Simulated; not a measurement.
# LaY3O6: the cell at several levels of theory

Aim: relax LaY3O6 (A-type host) with PBE and r2SCAN and see how far the functionals disagree on the cell. This is a trial cell built on a prototype, not taken from a measured structure, and it needn't be the compound's ground state.

Code: an electronic-structure code. PAW datasets, plane waves, zero pressure. No spin polarisation and no zero-point or thermal motion; the cell was built from a prototype and may be hypothetical.

## (1) Starting point

Space group Pm (No. 6), monoclinic; a = 5.899 Å, b = 3.794 Å, c = 6.572 Å, β = 90.0° in the conventional setting, 14.71 Å³ an atom. Around Y lie 7 O at 2.28–2.63 Å; around O lie 4 Y at 2.28–2.36 Å; around O lie 1 La at 2.28 Å and 3 Y at 2.28–2.36 Å; around O lie 4 Y at 2.63 Å and 2 La at 2.63 Å.

Structure file:

```cif
data_structure
_symmetry_space_group_name_H-M 'P 1'
_symmetry_Int_Tables_number 1
_cell_length_a 5.8994
_cell_length_b 3.7941
_cell_length_c 6.5716
_cell_angle_alpha 90.000
_cell_angle_beta 90.000
_cell_angle_gamma 90.000
_cell_volume 147.09
loop_
_atom_site_label
_atom_site_type_symbol
_atom_site_fract_x
_atom_site_fract_y
_atom_site_fract_z
_atom_site_occupancy
Y1 Y 0.75376 0.00000 0.33333 1
Y2 Y 0.24624 0.50000 0.16667 1
O1 O 0.35411 0.00000 0.33333 1
O2 O 0.64589 0.50000 0.16667 1
O3 O 0.00000 0.00000 0.00000 1
La1 La 0.75376 0.50000 0.83333 1
Y3 Y 0.24624 0.00000 0.66667 1
O4 O 0.35411 0.50000 0.83333 1
O5 O 0.64589 0.00000 0.66667 1
O6 O 0.00000 0.50000 0.50000 1
```

## (2) Relaxation with PBE

Input file input.yaml:

```yaml
crystal:
  lattice:
    - [5.89942423, 0.0, 0.0]
    - [0.0, 3.79409401, 0.0]
    - [0.0, 0.0, 6.5715636]
  atoms:
    - { symbol: "Y", position: [0.75376432, 0.0, 0.33333333] }
    - { symbol: "Y", position: [0.24623568, 0.5, 0.16666666] }
    - { symbol: O, position: [0.35410935, 0.0, 0.33333333] }
    - { symbol: O, position: [0.64589065, 0.5, 0.16666666] }
    - { symbol: O, position: [0.0, 0.0, 0.0] }
    - { symbol: La, position: [0.75376432, 0.5, 0.83333334] }
    - { symbol: "Y", position: [0.24623568, 0.0, 0.66666666] }
    - { symbol: O, position: [0.35410935, 0.5, 0.83333334] }
    - { symbol: O, position: [0.64589065, 0.0, 0.66666666] }
    - { symbol: O, position: [0.0, 0.5, 0.5] }
kpoints:
  mp_grid: { grid: [4, 6, 4] }
hamiltonian:
  xc: pbe
scf:
  occupations: { method: fermi_dirac, width: 0.02 }
relax:
  f_tol: 0.005
  cell: {}
```

Run with:

```console
$ dft run input.yaml --threads 4 --pin off --max-ram 6451MiB --backend cpu --events-out ev --progress --plain --runs-dir out
```

Output:

```text
Warning: RAYON_NUM_THREADS=4 ignored (pool sized by the plan → 4); use --threads N
Engine: dft, aarch64-unknown-linux-gnu
Pseudopotentials: kind: paw
Pseudopotential: Y, paw, valence charge 11, recommended cutoff 420 eV (normal), Y.paw
Pseudopotential: O, paw, valence charge 6, recommended cutoff 420 eV (normal), O.paw
Pseudopotential: La, paw, valence charge 11, recommended cutoff 420 eV (normal), La.paw
Functional definition: PBE
  parameter kappa = 0.804
  parameter beta = 0.06672455060314922
  exchange = pbe_x(kappa = kappa, mu = beta*pi^2/3)
  correlation = pbe_c(beta = beta)
Crystal: 10 atoms, lattice volume = 147.091 Å³
Basis set: ecut = 420 eV, 2859 PW (Γ), exchange–correlation on 80×54×90 points (8 copies of the dense FFT grid, shifted against one another)
Bands: 50, of which v1, the nominal top of the filled ones, is band 40 counted from 1 (39 counted from 0)
Symmetry: 2 space group operations
Space group: Pm (ITA 6), of the structure as read, at distance tolerance 5.3e-5 Å
k-points: 40 of 96 (time reversal used)
Non-local potential: Y, projectors of the file, l = 0: 3, l = 1: 2, l = 2: 2, l = 3: 1
Non-local potential: O, projectors of the file, l = 0: 2, l = 1: 2, l = 2: 1
Non-local potential: La, projectors of the file, l = 0: 3, l = 1: 2, l = 2: 2, l = 3: 3
PAW form: soft (Blöchl's): semilocal exchange-correlation on the pseudo side does not see the compensation charge
PAW one-centre angular grid: Y, 590 points (default); XC on 64 Gauss nodes
PAW one-centre angular grid: O, 110 points (default); XC on 64 Gauss nodes
PAW one-centre angular grid: La, 590 points (default); XC on 64 Gauss nodes
Initial density: superposition of atomic densities (neutral atoms: chi_scale 0, normalization atom), corrected by the library's trained network
Initial wavefunctions: pseudopotential atomic-orbital guess
Functional: x = pbe(κ = 0.804, μ = 0.2195149727645171), c = pbe(β = 0.06672455060314922)
SCF iter   1: F=—  HF=-21220.158505 eV  |F-HF|=—  |Δ(HF+E_count)|=         —  Δρ=1.86e-3  dr2=4.36e-3  ethr=1.77e-3  ⟨swp⟩=6.2  Hψ=7704  notcnv=0  defer=1
preconditioner: auto → Resta (q_TF=auto, 2.465 Å⁻¹)  ε∞=4.0  [insulator: Δε(μ)=4.039 eV  Ē_g=15.049 eV  σ=0.020 eV  W_gap=1.00  n_scr=38 (ndim 8)  ℏωp=26.0 eV  f_vac=0.020  D(μ)=0.00/eV (n_scr^D=0)  ε∞_Penn≈4.0]
SCF iter   2: F=—  HF=-21220.161048 eV  |F-HF|=—  |Δ(HF+E_count)|=   2.54e-3  Δρ=1.04e-3  dr2=9.59e-4  ethr=5.45e-6  ⟨swp⟩=2.5  Hψ=4098  notcnv=0  defer=186
SCF iter   3: F=—  HF=-21220.161773 eV  |F-HF|=—  |Δ(HF+E_count)|=   7.25e-4  Δρ=4.90e-4  dr2=2.85e-4  ethr=1.20e-6  ⟨swp⟩=2.0  Hψ=2963  notcnv=0  defer=186
SCF iter   4: F=—  HF=-21220.161960 eV  |F-HF|=—  |Δ(HF+E_count)|=   1.87e-4  Δρ=1.04e-4  dr2=1.22e-5  ethr=3.57e-7  ⟨swp⟩=2.0  Hψ=2683  notcnv=0  defer=186
SCF iter   5: F=—  HF=-21220.161731 eV  |F-HF|=—  |Δ(HF+E_count)|=   2.29e-4  Δρ=8.18e-5  dr2=8.93e-6  ethr=1.52e-8  ⟨swp⟩=2.0  Hψ=3341  notcnv=0  defer=186
SCF iter   6: F=—  HF=-21220.161730 eV  |F-HF|=—  |Δ(HF+E_count)|=   6.66e-7  Δρ=1.85e-5  dr2=5.15e-7  ethr=1.12e-8  ⟨swp⟩=2.0  Hψ=2768  notcnv=0  defer=186
SCF iter   7: F=-21220.161731 eV  HF=-21220.161731 eV  |F-HF|=1.66e-8  |Δ(HF+E_count)|=   4.83e-7  Δρ=7.54e-6  dr2=8.58e-8  ethr=1.25e-10  ⟨swp⟩=4.1  Hψ=6965  notcnv=0
SCF 1 converged in 7 iterations: F = -21220.161731 eV  dr2 = 8.58e-8
relax step   1: F+E_penalty+E_count = -21220.16173080 eV  Δ(F+E_penalty+E_count) = +0.000e0 eV  max|allowed force component| = 1.309e0 eV/Å  Δτ_max = 0.0000 Å  P = -2.681 GPa  Ω = 147.091 Å³  (7 SCF iters, dr2 threshold 1.00e-7 eV, accepted)
Crystal: 10 atoms, lattice volume = 145.194 Å³
Basis set: ecut = 420 eV, 2827 PW (Γ), exchange–correlation on 80×54×90 points (8 copies of the dense FFT grid, shifted against one another)
Initial density: handed on by an earlier stage of this run
Initial wavefunctions: those handed on with the density
iter 1 solved again at ethr=4.41e-4 eV; its pass at ethr=3.10e-3 eV (dr2=3.53e-1 eV) is discarded
SCF iter   1: F=—  HF=-21220.385006 eV  |F-HF|=—  |Δ(HF+E_count)|=         —  Δρ=1.44e-2  dr2=3.58e-1  ethr=4.41e-4  ⟨swp⟩=1.8  Hψ=11410  notcnv=0  defer=1
preconditioner: auto → Resta (q_TF=auto, 2.470 Å⁻¹)  ε∞=4.1  [insulator: Δε(μ)=3.770 eV  Ē_g=14.930 eV  σ=0.020 eV  W_gap=1.00  n_scr=38 (ndim 8)  ℏωp=26.1 eV  f_vac=0.011  D(μ)=0.00/eV (n_scr^D=0)  ε∞_Penn≈4.1]
SCF iter   2: F=—  HF=-21220.312888 eV  |F-HF|=—  |Δ(HF+E_count)|=   7.21e-2  Δρ=6.33e-3  dr2=6.41e-2  ethr=4.41e-4  ⟨swp⟩=4.8  Hψ=4181  notcnv=0  defer=10
SCF iter   3: F=—  HF=-21220.301620 eV  |F-HF|=—  |Δ(HF+E_count)|=   1.13e-2  Δρ=3.30e-3  dr2=1.57e-2  ethr=8.02e-5  ⟨swp⟩=3.9  Hψ=3711  notcnv=0  defer=40
SCF iter   4: F=—  HF=-21220.299111 eV  |F-HF|=—  |Δ(HF+E_count)|=   2.51e-3  Δρ=8.86e-4  dr2=9.00e-4  ethr=1.96e-5  ⟨swp⟩=3.0  Hψ=3483  notcnv=0  defer=61
SCF iter   5: F=—  HF=-21220.299068 eV  |F-HF|=—  |Δ(HF+E_count)|=   4.38e-5  Δρ=5.50e-4  dr2=3.52e-4  ethr=1.12e-6  ⟨swp⟩=2.2  Hψ=3826  notcnv=0  defer=64
SCF iter   6: F=—  HF=-21220.299031 eV  |F-HF|=—  |Δ(HF+E_count)|=   3.66e-5  Δρ=1.09e-4  dr2=1.91e-5  ethr=4.40e-7  ⟨swp⟩=2.0  Hψ=3196  notcnv=0  defer=64
SCF iter   7: F=—  HF=-21220.299049 eV  |F-HF|=—  |Δ(HF+E_count)|=   1.84e-5  Δρ=5.16e-5  dr2=4.46e-6  ethr=2.39e-8  ⟨swp⟩=2.2  Hψ=3193  notcnv=0  defer=64
SCF iter   8: F=-21220.299049 eV  HF=-21220.299049 eV  |F-HF|=2.41e-7  |Δ(HF+E_count)|=   6.15e-8  Δρ=2.39e-5  dr2=9.20e-7  ethr=1.25e-9  ⟨swp⟩=3.0  Hψ=7517  notcnv=0
SCF 2 converged in 8 iterations: F = -21220.299049 eV  dr2 = 9.20e-7
relax step   2: F+E_penalty+E_count = -21220.29904914 eV  Δ(F+E_penalty+E_count) = -1.373e-1 eV  max|allowed force component| = 1.074e0 eV/Å  Δτ_max = 0.1952 Å  P = +0.433 GPa  Ω = 145.194 Å³  energy of the carried Pulay correction = +5.698e-3 eV  (8 SCF iters, dr2 threshold 1.00e-6 eV, accepted)
Crystal: 10 atoms, lattice volume = 144.411 Å³
Basis set: ecut = 420 eV, 2815 PW (Γ), exchange–correlation on 80×54×90 points (8 copies of the dense FFT grid, shifted against one another)
iter 1 solved again at ethr=9.62e-5 eV; its pass at ethr=3.10e-3 eV (dr2=7.70e-2 eV) is discarded
SCF iter   1: F=—  HF=-21220.521246 eV  |F-HF|=—  |Δ(HF+E_count)|=         —  Δρ=6.88e-3  dr2=7.84e-2  ethr=9.62e-5  ⟨swp⟩=2.3  Hψ=8964  notcnv=0
preconditioner: auto → Resta (q_TF=auto, 2.473 Å⁻¹)  ε∞=4.2  [insulator: Δε(μ)=3.909 eV  Ē_g=14.687 eV  σ=0.020 eV  W_gap=1.00  n_scr=38 (ndim 8)  ℏωp=26.2 eV  f_vac=0.019  D(μ)=0.00/eV (n_scr^D=0)  ε∞_Penn≈4.2]
SCF iter   2: F=—  HF=-21220.506289 eV  |F-HF|=—  |Δ(HF+E_count)|=   1.50e-2  Δρ=3.24e-3  dr2=1.49e-2  ethr=9.62e-5  ⟨swp⟩=4.0  Hψ=3495  notcnv=0
SCF iter   3: F=—  HF=-21220.503829 eV  |F-HF|=—  |Δ(HF+E_count)|=   2.46e-3  Δρ=1.71e-3  dr2=4.26e-3  ethr=1.86e-5  ⟨swp⟩=3.6  Hψ=3884  notcnv=0  defer=3
SCF iter   4: F=—  HF=-21220.503118 eV  |F-HF|=—  |Δ(HF+E_count)|=   7.11e-4  Δρ=4.17e-4  dr2=2.10e-4  ethr=5.32e-6  ⟨swp⟩=2.1  Hψ=3122  notcnv=0  defer=22
SCF iter   5: F=—  HF=-21220.502872 eV  |F-HF|=—  |Δ(HF+E_count)|=   2.46e-4  Δρ=2.66e-4  dr2=8.88e-5  ethr=2.63e-7  ⟨swp⟩=2.1  Hψ=3683  notcnv=0  defer=32
SCF iter   6: F=—  HF=-21220.502858 eV  |F-HF|=—  |Δ(HF+E_count)|=   1.41e-5  Δρ=5.53e-5  dr2=3.25e-6  ethr=1.11e-7  ⟨swp⟩=2.0  Hψ=2932  notcnv=0  defer=32
SCF iter   7: F=-21220.502860 eV  HF=-21220.502860 eV  |F-HF|=9.02e-8  |Δ(HF+E_count)|=   2.79e-6  Δρ=1.17e-5  dr2=1.93e-7  ethr=1.25e-9  ⟨swp⟩=4.0  Hψ=6951  notcnv=0
SCF 3 converged in 7 iterations: F = -21220.502860 eV  dr2 = 1.93e-7
relax step   3: F+E_penalty+E_count = -21220.50286043 eV  Δ(F+E_penalty+E_count) = -2.038e-1 eV  max|allowed force component| = 3.683e-1 eV/Å  Δτ_max = 0.1086 Å  P = +0.113 GPa  Ω = 144.411 Å³  energy of the carried Pulay correction = +8.069e-3 eV  (7 SCF iters, dr2 threshold 1.00e-6 eV, accepted)
[... from here on, the SCF cycles and remarks between the steps are left out ...]
relax step   4: F+E_penalty+E_count = -21220.52240520 eV  Δ(F+E_penalty+E_count) = -1.954e-2 eV  max|allowed force component| = 2.457e-1 eV/Å  Δτ_max = 0.0418 Å  P = -0.028 GPa  Ω = 145.039 Å³  energy of the carried Pulay correction = +6.164e-3 eV  (6 SCF iters, dr2 threshold 1.00e-6 eV, accepted)
relax step   5: F+E_penalty+E_count = -21220.53983952 eV  Δ(F+E_penalty+E_count) = -1.743e-2 eV  max|allowed force component| = 1.921e-1 eV/Å  Δτ_max = 0.0947 Å  P = -0.478 GPa  Ω = 145.568 Å³  energy of the carried Pulay correction = +4.568e-3 eV  (7 SCF iters, dr2 threshold 1.00e-6 eV, accepted)
relax step   6: F+E_penalty+E_count = -21220.54687818 eV  Δ(F+E_penalty+E_count) = -7.039e-3 eV  max|allowed force component| = 1.877e-1 eV/Å  Δτ_max = 0.0344 Å  P = -0.042 GPa  Ω = 145.228 Å³  energy of the carried Pulay correction = +5.594e-3 eV  (6 SCF iters, dr2 threshold 1.00e-6 eV, accepted)
relax step   7: F+E_penalty+E_count = -21220.54933547 eV  Δ(F+E_penalty+E_count) = -2.457e-3 eV  max|allowed force component| = 2.936e-2 eV/Å  Δτ_max = 0.0116 Å  P = -0.024 GPa  Ω = 145.146 Å³  energy of the carried Pulay correction = +5.840e-3 eV  (5 SCF iters, dr2 threshold 1.00e-6 eV, accepted)
relax step   8: F+E_penalty+E_count = -21220.54962712 eV  Δ(F+E_penalty+E_count) = -2.916e-4 eV  max|allowed force component| = 1.534e-2 eV/Å  Δτ_max = 0.0030 Å  P = +0.009 GPa  Ω = 145.115 Å³  energy of the carried Pulay correction = +5.935e-3 eV  (5 SCF iters, dr2 threshold 7.67e-8 eV, accepted)
relax step   9: F+E_penalty+E_count = -21220.54966586 eV  Δ(F+E_penalty+E_count) = -3.874e-5 eV  max|allowed force component| = 1.247e-2 eV/Å  Δτ_max = 0.0093 Å  P = -0.009 GPa  Ω = 145.158 Å³  energy of the carried Pulay correction = +5.804e-3 eV  (7 SCF iters, dr2 threshold 1.61e-8 eV, accepted)
relax step  10: F+E_penalty+E_count = -21220.54975664 eV  Δ(F+E_penalty+E_count) = -9.078e-5 eV  max|allowed force component| = 2.535e-3 eV/Å  Δτ_max = 0.0024 Å  P = +0.006 GPa  Ω = 145.140 Å³  energy of the carried Pulay correction = +5.860e-3 eV  (6 SCF iters, dr2 threshold 9.72e-9 eV, accepted)
relax step  11: F+E_penalty+E_count = -21220.54606484 eV  Δ(F+E_penalty+E_count) = +3.692e-3 eV  max|allowed force component| = 2.734e-3 eV/Å  Δτ_max = 0.0000 Å  P = -0.051 GPa  Ω = 145.140 Å³  stress off target by 1.39e-1 GPa  SCF on the basis re-selected at this cell (its energy is not comparable with the rows above)  (7 SCF iters)
relax step  12: F+E_penalty+E_count = -21220.54629229 eV  Δ(F+E_penalty+E_count) = -2.274e-4 eV  max|allowed force component| = 4.736e-3 eV/Å  Δτ_max = 0.0051 Å  P = +0.003 GPa  Ω = 145.114 Å³  energy of the carried Pulay correction = +7.566e-5 eV  (6 SCF iters, dr2 threshold 4.81e-8 eV, accepted)
iter 1 solved again at ethr=7.96e-8 eV; its pass at ethr=3.10e-3 eV (dr2=6.37e-5 eV) is discarded
SCF iter   1: F=—  HF=-21220.546256 eV  |F-HF|=—  |Δ(HF+E_count)|=         —  Δρ=2.55e-5  dr2=1.07e-7  ethr=7.96e-8  ⟨swp⟩=3.7  Hψ=13581  notcnv=0
preconditioner: auto → Resta (q_TF=auto, 2.471 Å⁻¹)  ε∞=4.1  [insulator: Δε(μ)=3.996 eV  Ē_g=14.760 eV  σ=0.020 eV  W_gap=1.00  n_scr=38 (ndim 8)  ℏωp=26.2 eV  f_vac=0.017  D(μ)=0.00/eV (n_scr^D=0)  ε∞_Penn≈4.1]
SCF iter   2: F=—  HF=-21220.546145 eV  |F-HF|=—  |Δ(HF+E_count)|=   1.11e-4  Δρ=1.34e-5  dr2=4.55e-8  ethr=1.34e-10  ⟨swp⟩=3.0  Hψ=4922  notcnv=0
SCF iter   3: F=—  HF=-21220.546147 eV  |F-HF|=—  |Δ(HF+E_count)|=   1.20e-6  Δρ=7.32e-6  dr2=8.97e-9  ethr=5.69e-11  ⟨swp⟩=2.0  Hψ=2899  notcnv=0
SCF iter   4: F=—  HF=-21220.546147 eV  |F-HF|=—  |Δ(HF+E_count)|=   5.42e-7  Δρ=1.81e-6  dr2=1.16e-9  ethr=1.12e-11  ⟨swp⟩=2.5  Hψ=3432  notcnv=0
SCF iter   5: F=—  HF=-21220.546147 eV  |F-HF|=—  |Δ(HF+E_count)|=   2.95e-8  Δρ=3.40e-7  dr2=1.53e-10  ethr=1.45e-12  ⟨swp⟩=2.0  Hψ=3151  notcnv=0
SCF iter   6: F=—  HF=-21220.546147 eV  |F-HF|=—  |Δ(HF+E_count)|=  2.87e-10  Δρ=3.47e-7  dr2=1.51e-10  ethr=1.00e-12  ⟨swp⟩=4.0  Hψ=6929  notcnv=0
SCF iter   7: F=-21220.546147 eV  HF=-21220.546147 eV  |F-HF|=7.28e-12  |Δ(HF+E_count)|=  1.09e-11  Δρ=5.26e-8  dr2=2.81e-12  ethr=1.00e-12  ⟨swp⟩=3.0  Hψ=6533  notcnv=0
SCF 13 converged in 7 iterations: F = -21220.546147 eV  dr2 = 2.81e-12
relax step  13: F+E_penalty+E_count = -21220.54614710 eV  Δ(F+E_penalty+E_count) = +1.452e-4 eV  max|allowed force component| = 4.688e-3 eV/Å  Δτ_max = 0.0000 Å  P = +0.003 GPa  Ω = 145.114 Å³  stress off target by 3.33e-2 GPa  SCF on the basis re-selected at this cell (its energy is not comparable with the rows above)  (7 SCF iters)
basis re-selected at this cell: Δ(F+E_penalty+E_count) = +1.452e-4 eV, ΔP = -0.001 GPa vs the last step (what re-selecting the basis moved, of the pressure what is left beyond the Pulay correction that the steps carried, after the strain that the cell walked since its last selection, with what the two solves' SCF thresholds leave and, on support functions, any second-order correction that the steps lacked; it is no measure of the basis error at this ecutwfc). This SCF's stress stands 3.33e-2 GPa from its target on what of the cell is left free (relax.cell.stress_tol is 5.00e-2 GPa) and its largest allowed force component is 4.69e-3 eV/Å (relax.f_tol is 5.00e-3 eV/Å): within both
SCF converged after 7 iterations
Free energy (F): -21220.546147 eV
Harris-Foulkes:  -21220.546147 eV  (|F-HF|=7.28e-12)
Internal energy: -21220.546147 eV  (E = F + TS)
E sigma→0 (E₀):  -21220.546147 eV
Fermi energy:    11.444189 eV
--- Per-component energies (eV) ---
  E_band       = -227.558623
  E_kinetic    = 2166.797114
  E_local      = -3724.709961  (includes V_loc(G=0)·N_el)
  E_nonlocal   = 532.330459
  E_hartree    = 1278.664547
  E_xc         = -1111.349988
  E_vxc        = -1321.868290  (∫ρ·V_xc dr)
  E_paw        = -14840.869780  (= ΣΔE_a)
  E_vpaw       = -437.451700  (= ΣTr[D̂ρ^β])
  E_aug_tail   = 0.014662  (compensation charges beyond the density's cutoff)
  E_ewald      = -5521.423199
  E_smearing   = -0.000000  (= −TS)
  E_closure    = -0.000000  (closes the sum)
  Σ components = -21220.546147   (vs F -21220.546147, Δ=0.00e0)
--- Forces (eV/Å), atoms counted from 1 ---
  atom   1  Y     -0.00289505     0.00000000    -0.00087736
  atom   2  Y      0.00329149    -0.00000000     0.00093729
  atom   3  O      0.00120108     0.00000000     0.00014023
  atom   4  O      0.00066777    -0.00000000    -0.00028219
  atom   5  O     -0.00141460    -0.00000000    -0.00176361
  atom   6  La    -0.00217719    -0.00000000     0.00468775
  atom   7  Y      0.00036561    -0.00000000    -0.00052155
  atom   8  O      0.00110797     0.00000000    -0.00096047
  atom   9  O      0.00120137    -0.00000000    -0.00088581
  atom  10  O     -0.00133639    -0.00000000    -0.00047417
  max |Σ_I F_I| component: 1.21e-5 eV/Å
--- Stress (GPa, compression-positive) ---
        0.022370       0.000000      -0.015896
        0.000000      -0.024074       0.000000
       -0.015896       0.000000       0.010251
  P = ⅓ Tr σ = 0.0028 GPa (0.028 kbar)
--- Relaxed structure (11 steps of the walk, 11 accepted, 2 SCFs on fresh bases) ---
  F+E_penalty+E_count = -21220.54614710 eV   max|allowed force component| = 4.688e-3 eV/Å   (the final SCF, on the basis selected at the relaxed cell)
  cell:  # Å, volume = 145.1141 Å³
    - [5.958784781726704, 4.341015599468134e-18, -0.03910039247234838]
    - [2.7918353793754215e-18, 3.711712623080841, 9.797555027580432e-18]
    - [-0.04355521927213542, 1.696986311318221e-17, 6.561401409485864]
  atoms:
    - { symbol: Y, position: [0.7526478273807344, 5.327127125766378e-19, 0.3305630593345137] }
    - { symbol: Y, position: [0.2516377713959917, 0.4999999999999999, 0.17041176315631423] }
    - { symbol: O, position: [0.35736941659788346, 4.040802774075545e-19, 0.331231987733191] }
    - { symbol: O, position: [0.636615147103905, 0.4999999999999999, 0.17419774730978022] }
    - { symbol: O, position: [-0.010294078764557233, -5.747072064909933e-18, 0.029886550063444737] }
    - { symbol: La, position: [0.7665892100168146, 0.4999999999999999, 0.8419118578073314] }
    - { symbol: Y, position: [0.2629416341104803, 3.1266766814955858e-18, 0.6504069753956816] }
    - { symbol: O, position: [0.32937822418279994, 0.4999999999999999, 0.8324026118199686] }
    - { symbol: O, position: [0.643235815398652, 2.002898669856063e-18, 0.6562509682020586] }
    - { symbol: O, position: [0.009879032577294364, 0.4999999999999999, 0.4827364591777151] }
```

It took 1.7 min on 4 threads of Arm Neoverse V1, shared host; peak memory 0.59 GiB.

The path of the relaxation:

```csv
step,energy change (meV/atom),largest force (eV/Å),pressure (GPa),volume (Å³/atom)
1,0.0,1.3089,-2.68,14.709
2,-13.7,1.0740,0.43,14.519
3,-34.1,0.3683,0.11,14.441
4,-36.1,0.2457,-0.03,14.504
5,-37.8,0.1921,-0.48,14.557
6,-38.5,0.1877,-0.04,14.523
7,-38.8,0.0294,-0.02,14.515
8,-38.8,0.0153,0.01,14.512
9,-38.8,0.0125,-0.01,14.516
10,-38.8,0.0025,0.01,14.514
11,-38.4,0.0027,-0.05,14.514
12,-38.5,0.0047,0.00,14.511
13,-38.4,0.0047,0.00,14.511
```

Step 11 solves the same cell on a plane-wave basis chosen anew, so the energy can jump there without a move.

The table lists every geometry solved, with passes on a fresh basis, whose energies don't compare exactly with the rows above.

|  | before | after | change |
| --- | --- | --- | --- |
| a (Å) | 5.899 | 5.959 | +1.01 % |
| b (Å) | 3.794 | 3.712 | -2.17 % |
| c (Å) | 6.572 | 6.562 | -0.15 % |
| β (°) | 90.000 | 90.756 | +0.84 % |
| volume (Å³/atom) | 14.709 | 14.511 | -1.34 % |
| shortest distance (Å) | 2.281 | 2.176 | -4.62 % |
| space group | Pm | Pm | same |

(Continued in part 2 of 2.)
